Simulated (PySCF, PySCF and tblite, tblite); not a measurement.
# C₅H₉N₂Si−: a path driven as pyramidal inversion, and NMR exchange, part 2 of 2

PySCF and tblite. Atoms count from 0. Earlier steps stand in the parts before.

### Step 8. Shieldings, saddle of leg 1: PBE0/pcSseg-1

What the job is given:

```
{"job": {"kind": "nmr", "xc": "PBE0", "basis": "pcSseg-1", "pop": false}, "charge": -1, "multiplicity": 1}
N      3.758939     0.975797    -0.736343
C      3.001299     0.178916    -0.356860
Si     1.951859    -1.339949    -0.207678
N      0.358795    -0.692365     0.131166
C     -0.835834    -1.085580    -0.511529
C     -1.596596     0.230051    -0.803497
C     -1.033603     1.211463     0.237737
C      0.023415     0.378879     1.002987
H      2.393008    -1.775505     1.170738
H     -0.618024    -1.664327    -1.412430
H     -1.471777    -1.721005     0.151026
H     -2.678363     0.105125    -0.716529
H     -1.370055     0.569853    -1.815079
H     -0.554418     2.060511    -0.251396
H     -1.808615     1.593672     0.906530
H      0.910290     0.962380     1.258273
H     -0.430318     0.012085     1.952885
```

Output:

```text
coarse grid: 14760 points
cycle   1  E = -594.3117266479  dE =  9.095e-01  |g| = 5.130e-01  |ddm| = 3.816e+00
cycle   2  E = -594.2464089087  dE =  6.532e-02  |g| = 7.773e-01  |ddm| = 1.722e+00
cycle   3  E = -594.3835819222  dE = -1.372e-01  |g| = 1.541e-01  |ddm| = 9.290e-01
cycle   4  E = -594.3880973101  dE = -4.515e-03  |g| = 7.473e-02  |ddm| = 1.629e-01
cycle   5  E = -594.3892166759  dE = -1.119e-03  |g| = 2.261e-02  |ddm| = 6.815e-02
cycle   6  E = -594.3893197762  dE = -1.031e-04  |g| = 6.213e-03  |ddm| = 2.686e-02
cycle   7  E = -594.3893293827  dE = -9.607e-06  |g| = 1.260e-03  |ddm| = 8.916e-03
final grid: 138304 points
cycle   8  E = -594.4351897607  dE = -2.956e-05  |g| = 8.983e-03  |ddm| = 2.959e-02
cycle   9  E = -594.4351728914  dE =  1.687e-05  |g| = 1.233e-02  |ddm| = 2.124e-02
cycle  10  E = -594.4352097130  dE = -3.682e-05  |g| = 1.813e-03  |ddm| = 1.238e-02
cycle  11  E = -594.4352103674  dE = -6.544e-07  |g| = 6.073e-04  |ddm| = 1.377e-03
cycle  12  E = -594.4352104398  dE = -7.241e-08  |g| = 1.737e-04  |ddm| = 5.074e-04
cycle  13  E = -594.4352104460  dE = -6.154e-09  |g| = 4.611e-05  |ddm| = 2.006e-04
cycle  14  E = -594.4352104464  dE = -4.809e-10  |g| = 8.165e-06  |ddm| = 7.002e-05
converged SCF energy = -594.4352104464

GIAO shielding tensors (ppm)
atom      isotropic    diamagn.    paramagn.     s11        s22        s33       span
  0 N     -101.585     341.812    -443.397   -248.128   -235.255    178.628    426.756
  1 C       40.260     260.460    -220.200    -89.343    -75.842    285.965    375.308
  2 Si     405.760     879.560    -473.800    244.877    432.850    539.553    294.676
  3 N      222.888     328.288    -105.400    182.903    216.975    268.785     85.881
  4 C      125.152     242.544    -117.392     89.695    118.029    167.732     78.037
  5 C      157.712     249.011     -91.299    129.482    166.901    176.752     47.270
  6 C      158.086     249.422     -91.336    128.518    168.498    177.243     48.725
  7 C      125.969     244.021    -118.052     88.663    119.920    169.323     80.661
  8 H       26.510      29.491      -2.981     22.699     25.517     31.315      8.616
  9 H       28.181      29.796      -1.615     23.941     27.627     32.976      9.035
 10 H       28.742      29.411      -0.668     22.254     28.166     35.806     13.552
 11 H       30.746      30.683       0.063     25.957     28.324     37.958     12.001
 12 H       30.260      31.235      -0.974     25.651     28.154     36.976     11.325
 13 H       30.043      31.998      -1.955     25.468     28.200     36.461     10.993
 14 H       30.682      31.202      -0.520     25.712     28.441     37.895     12.183
 15 H       27.973      32.049      -4.075     23.380     28.169     32.371      8.991
 16 H       28.746      30.452      -1.706     23.168     27.800     35.271     12.103
```

It took 22 s on 1 thread of AMD EPYC 7B13, shared host; peak memory 0.79 GiB.

This run: HOMO -0.38 eV, LUMO 4.44 eV.

### Step 9. Shieldings, end: PBE0/pcSseg-1

What the job is given:

```
{"job": {"kind": "nmr", "xc": "PBE0", "basis": "pcSseg-1", "pop": false}, "charge": -1, "multiplicity": 1}
N      3.977616     0.787101     0.584693
C      3.087963     0.119398     0.244675
Si     1.703234    -0.518797    -0.799847
N      0.390294    -0.669568     0.422488
C     -0.811824    -1.188815    -0.135742
C     -1.550127     0.015199    -0.773128
C     -1.000285     1.217802     0.006886
C     -0.006874     0.570439     1.004881
H      2.038106    -1.981841    -0.873368
H     -0.599290    -1.978337    -0.859445
H     -1.448831    -1.617980     0.662662
H     -2.635135    -0.081236    -0.689955
H     -1.283509     0.083174    -1.828441
H     -0.457427     1.893009    -0.654813
H     -1.783668     1.780952     0.518915
H      0.860042     1.201673     1.205943
H     -0.530241     0.386252     1.963480
```

Output:

```text
coarse grid: 14760 points
cycle   1  E = -594.2984398438  dE =  9.316e-01  |g| = 5.210e-01  |ddm| = 3.809e+00
cycle   2  E = -594.2331827759  dE =  6.526e-02  |g| = 7.795e-01  |ddm| = 1.943e+00
cycle   3  E = -594.3716495927  dE = -1.385e-01  |g| = 1.636e-01  |ddm| = 1.098e+00
cycle   4  E = -594.3768002111  dE = -5.151e-03  |g| = 7.574e-02  |ddm| = 1.676e-01
cycle   5  E = -594.3779443815  dE = -1.144e-03  |g| = 2.248e-02  |ddm| = 7.268e-02
cycle   6  E = -594.3780508271  dE = -1.064e-04  |g| = 6.088e-03  |ddm| = 3.148e-02
cycle   7  E = -594.3780600332  dE = -9.206e-06  |g| = 1.258e-03  |ddm| = 9.411e-03
final grid: 138304 points
cycle   8  E = -594.4237852889  dE = -3.354e-05  |g| = 8.917e-03  |ddm| = 3.177e-02
cycle   9  E = -594.4237699325  dE =  1.536e-05  |g| = 1.201e-02  |ddm| = 2.231e-02
cycle  10  E = -594.4238050231  dE = -3.509e-05  |g| = 1.769e-03  |ddm| = 1.305e-02
cycle  11  E = -594.4238056412  dE = -6.180e-07  |g| = 6.152e-04  |ddm| = 1.375e-03
cycle  12  E = -594.4238057170  dE = -7.582e-08  |g| = 1.669e-04  |ddm| = 5.684e-04
cycle  13  E = -594.4238057232  dE = -6.175e-09  |g| = 4.843e-05  |ddm| = 2.373e-04
cycle  14  E = -594.4238057237  dE = -5.004e-10  |g| = 1.302e-05  |ddm| = 8.453e-05
converged SCF energy = -594.4238057237

GIAO shielding tensors (ppm)
atom      isotropic    diamagn.    paramagn.     s11        s22        s33       span
  0 N     -119.801     341.569    -461.370   -275.321   -237.321    153.238    428.559
  1 C       38.868     261.165    -222.297    -91.510    -78.863    286.975    378.485
  2 Si     365.602     880.121    -514.518    191.873    394.264    510.669    318.796
  3 N      244.307     324.138     -79.831    187.848    234.036    311.038    123.190
  4 C      131.000     244.465    -113.464     93.372    129.988    169.641     76.269
  5 C      160.560     249.184     -88.625    128.486    173.931    179.262     50.776
  6 C      161.042     249.256     -88.214    128.283    174.600    180.242     51.959
  7 C      130.694     245.254    -114.559     94.288    129.187    168.607     74.318
  8 H       26.429      30.199      -3.770     21.447     26.097     31.743     10.296
  9 H       28.903      30.869      -1.966     24.306     27.667     34.736     10.430
 10 H       29.369      30.217      -0.848     22.495     28.098     37.513     15.018
 11 H       31.092      30.644       0.447     25.685     29.246     38.345     12.660
 12 H       29.473      30.276      -0.803     24.867     27.221     36.331     11.463
 13 H       29.454      30.796      -1.341     24.746     27.498     36.119     11.373
 14 H       31.014      31.048      -0.034     25.550     29.329     38.164     12.613
 15 H       28.125      32.385      -4.260     23.140     27.878     33.357     10.217
 16 H       29.355      30.926      -1.571     22.753     28.062     37.251     14.497
```

It took 22 s on 1 thread of AMD EPYC 7B13, shared host; peak memory 0.87 GiB.

In short: HOMO -0.04 eV, LUMO 4.45 eV.

### Step 10. Barriers, rates and exchange

What the job is given:

```
{"job": {"smiles": "N#C[SiH-]N1CCCC1", "charge": -1, "mult": 1, "motion": "inversion", "what": "nitrogen in a ring", "atoms": [3], "drives": [{"terms": [["t", [7, 2, 4, 3], 0.3333333333333333], ["t", [2, 4, 7, 3], 0.3333333333333333], ["t", [4, 7, 2, 3], 0.3333333333333333]], "neg": true, "n": 8}], "study": "path", "level": {"kind": "nmr", "xc": "PBE0", "basis": "pcSseg-1"}, "fields": [100, 270, 360], "first": 3, "seed": 442, "kind": "path"}, "charge": -1, "multiplicity": 1}
N      4.270417     0.523281    -0.060461
C      3.267969    -0.058552     0.025425
Si     1.942578    -1.320783    -0.213683
N      0.490060    -0.316200    -0.336336
C     -0.721813    -0.988105    -0.644158
C     -1.794564     0.118243    -0.669675
C     -1.199746     1.215436     0.230662
C      0.144533     0.618016     0.688369
H      1.860778    -1.839681     1.208124
H     -0.628503    -1.523504    -1.593101
H     -1.001419    -1.739403     0.132520
H     -2.758383    -0.242773    -0.303802
H     -1.932245     0.485451    -1.688095
H     -1.030511     2.131004    -0.338601
H     -1.847887     1.454165     1.077187
H      0.932407     1.367367     0.797693
H     -0.000668     0.128068     1.678024
```

Output:

```text
stationary points (kcal/mol above the start)
  n  kind          group   xTB      DFT    lowest mode
  0  minimum      C1       0.00     0.00      42.0
  1  saddle       C1       1.47    -0.62     -70.3
  2  minimum      C1      -1.21     6.21      40.1

GFN2-xTB energies: T/K, barrier G, reaction G (kcal/mol), k forward, k back (1/s)
 150.00     1.13    -0.42   7.13e+10   1.76e+10
 200.00     1.17    -0.37   2.18e+11   8.51e+10
 250.00     1.23    -0.33   4.34e+11   2.24e+11
 298.15     1.31    -0.28   6.82e+11   4.24e+11
 350.00     1.40    -0.23   9.71e+11   6.97e+11
 400.00     1.50    -0.18   1.26e+12   9.98e+11
 500.00     1.73    -0.09   1.82e+12   1.66e+12

PBE0/pcSseg-1 + D3(BJ) energies: T/K, barrier G, reaction G (kcal/mol), k forward, k back (1/s)
 150.00    -0.96     7.00   7.94e+13   1.27e+24
 200.00    -0.92     7.05   4.21e+13   2.11e+21
 250.00    -0.86     7.09   2.92e+13   4.63e+19
 298.15    -0.78     7.14   2.32e+13   3.98e+18
 350.00    -0.69     7.19   1.96e+13   6.05e+17
 400.00    -0.59     7.24   1.75e+13   1.57e+17
 500.00    -0.36     7.33   1.49e+13   2.38e+16
```

Barriers by level (kcal/mol; entropies in cal/(mol K)). Zero-point and thermal terms come from xTB in every row. ΔG‡ leaves symmetry out; the rate counts one path; effective ΔG‡, where given, is the barrier that would give that rate by Eyring's equation alone:

```
                 level    ΔE‡  with zero-point    ΔH‡   ΔS‡  ΔG‡ (298 K)  ΔE of reaction  k at 298 K (1/s)  effective ΔG‡
              GFN2-xTB   1.47             1.11   0.76  -1.9         1.31           -1.21           6.8e+11           1.31
PBE0/pcSseg-1 + D3(BJ)  -0.62            -0.99  -1.33  -1.9        -0.78            6.21                 –              –
```

Where the barrier is not positive, the rates in the log have no meaning.

### Step 11. Summary of results

This closing draws on all 2 parts.

| quantity | value |
| --- | --- |
| barrier (GFN2-xTB) | ΔE‡ 1.5 kcal/mol |
| xTB's saddle at PBE0/pcSseg-1 + D3(BJ) | -0.6 kcal/mol from the start, -1.0 with zero-point energy |

In words: On the xTB geometries PBE0/pcSseg-1 + D3(BJ) finds no proper saddle: the saddle lies below the start, so these points are not stationary on its surface, or the level is too crude. No rate or coalescence follows from it. It was not proven that each saddle links the two ends.
